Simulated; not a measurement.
# RaGe (CsCl type): a single-point run

Aim: a sound single-point run of RaGe (CsCl type). The structure is shown as the input types it.

Computed with an electronic-structure code (Kohn-Sham DFT, with the functional, basis and potentials that each input names (as first typed), unless a step's input says otherwise).

1 further run of the same task is left out (it didn't finish).

## (1) The structure to begin with

Symmetry: Pm-3m, No. 221, cubic system. The conventional cell has a = 4.080 Å, b = 4.080 Å, c = 4.080 Å, α = 90.00°, β = 90.00°, γ = 90.00°. Ra (site symmetry m-3m) has 8 Ge at 3.53 Å as nearest neighbours. Ge (site symmetry m-3m) is surrounded by 8 Ra at 3.53 Å.

Coordinates:

```
Ra Ge
1.0
     4.08040    0.00000    0.00000
     0.00000    4.08040    0.00000
     0.00000    0.00000    4.08040
Ra Ge
1 1
Direct
  0.00000 0.00000 0.00000
  0.50000 0.50000 0.50000
```

## (2) The calculation

input.yaml reads:

```yaml
crystal:
  lattice:
    - [4.08040428, 0.0, 0.0]
    - [0.0, 4.08040428, 0.0]
    - [0.0, 0.0, 4.08040428]
  atoms:
    - { symbol: Ra, position: [0.0, 0.0, 0.0] }
    - { symbol: Ge, position: [0.5, 0.5, 0.5] }
basis:
  ecutwfc: 600
  ecutrho_ratio: 5
kpoints:
  mp_grid: { grid: [8, 8, 8] }
hamiltonian:
  xc: pbesol
  hubbard: { sites: [{ species: Ra, l: f, u_eff: 4.0 }] }
scf:
  occupations: { method: gaussian, width: 0.05 }
  max_iter: 60
output:
  forces: true
  stress: true
```

Command:

```console
dft run input.yaml --threads 4 --pin off --max-ram 4096MiB --backend cpu --events-out ev --progress --plain --runs-dir out
```

Standard output:

```text
Error: inconsistent input (hamiltonian.hubbard.sites[].l, hamiltonian.hubbard.sites[].shell): the file of Ra doesn't list 5f, and it can't be added: PBE doesn't bind the shell 5f of the free atom, whose level lies at +0.88 eV. Type an atom or ion with it (hamiltonian.pseudopotentials.projection_atoms), take another file or name another shell
```

Run time: 0.14 s. Hardware: 4 threads of Arm Neoverse V2, shared host; peak memory 0.07 GiB.

## (3) What went wrong

The run ended at the input check. It says: «inconsistent input (hamiltonian.hubbard.sites[].l, hamiltonian.hubbard.sites[].shell): the file of Ra doesn't list 5f, and it can't be added: PBE doesn't bind the shell 5f of the free atom, whose level lies at +0.88 eV ...»

The suspect setting: hamiltonian.hubbard.sites is [{species: Ra, l: f, u_eff: 4.0}]. U was placed on a shell that is absent, full or empty, where it has nothing to correct.

What to do: delete hamiltonian.hubbard.sites.

## (4) Again, with the input mended

Level of this run: DFT PBEsol, scalar-relativistic, plane waves, PAW.

Other changes include scf.max_iter, output requests.

input.yaml: that of step 2 with these lines changed.

```diff
@@ -15,6 +15,4 @@
   xc: pbesol
-  hubbard: { sites: [{ species: Ra, l: f, u_eff: 4.0 }] }
 scf:
   occupations: { method: gaussian, width: 0.05 }
-  max_iter: 60
 output:
@@ -22 +20,2 @@
   stress: true
+  eigenvalues: true
```

Command:

```console
dft run input.yaml --threads 4 --pin off --max-ram 4096MiB --backend cpu --events-out ev --progress --plain --runs-dir out
```

Excerpt of the output:

```text
[...]
Basis set: ecut = 600 eV, 2301 PW (Γ), exchange–correlation on 80×80×80 points (8 copies of the dense FFT grid, shifted against one another)
[...]
k-points: 35 of 512
[...]
SCF iter   1: F=—  HF=-19440.561467 eV  |F-HF|=—  |Δ(HF+E_count)|=         —  Δρ=4.94e-2  dr2=3.02e0  ethr=3.10e-3  ⟨swp⟩=8.1  Hψ=4171  notcnv=0
preconditioner: auto → Kerker (q_TF=auto, 2.431 Å⁻¹)  [metal: Δε(μ)=0.059 eV  Ē_g=15.470 eV  σ=0.050 eV  W_gap=0.49  n_scr=18 (ndim 8)  ℏωp=21.1 eV  f_vac=0.000  D(μ)=2.10/eV (n_scr^D=18)]
SCF iter   2: F=—  HF=-19439.699936 eV  |F-HF|=—  |Δ(HF+E_count)|=   8.62e-1  Δρ=2.36e-2  dr2=9.02e-1  ethr=3.10e-3  ⟨swp⟩=3.0  Hψ=1648  notcnv=0  defer=3
[...]
SCF iter   7: F=—  HF=-19439.303002 eV  |F-HF|=—  |Δ(HF+E_count)|=   1.35e-6  Δρ=1.20e-5  dr2=1.14e-7  ethr=7.52e-9  ⟨swp⟩=2.0  Hψ=1126  notcnv=0  defer=5
SCF iter   8: F=-19439.303002 eV  HF=-19439.303002 eV  |F-HF|=8.37e-11  |Δ(HF+E_count)|=   7.36e-8  Δρ=1.85e-6  dr2=2.19e-9  ethr=2.94e-10  ⟨swp⟩=7.7  Hψ=4078  notcnv=0
[...]
SCF converged after 8 iterations
Free energy (F): -19439.303002 eV
[...]
E sigma→0 (E₀):  -19439.302008 eV
[...]
Fermi energy:    10.328041 eV
[...]
  P = ⅓ Tr σ = -0.0130 GPa (-0.130 kbar)
[...]
```

Run time: 1.5 s. Hardware: 4 threads of Arm Neoverse V2, shared host; peak memory 0.49 GiB.

## (5) Outcome

```
                           quantity                      value
                          first try                    refused
                              cause       U on a missing shell
                         second try    converged, 8 SCF cycles
energy (zero set by the potentials)             -19439.3030 eV
                           pressure                  -0.01 GPa
                    gap on the mesh  none (metal on this mesh)
                      largest force                 0.000 eV/Å
```

What this shows: The second try converges in 8 SCF cycles.
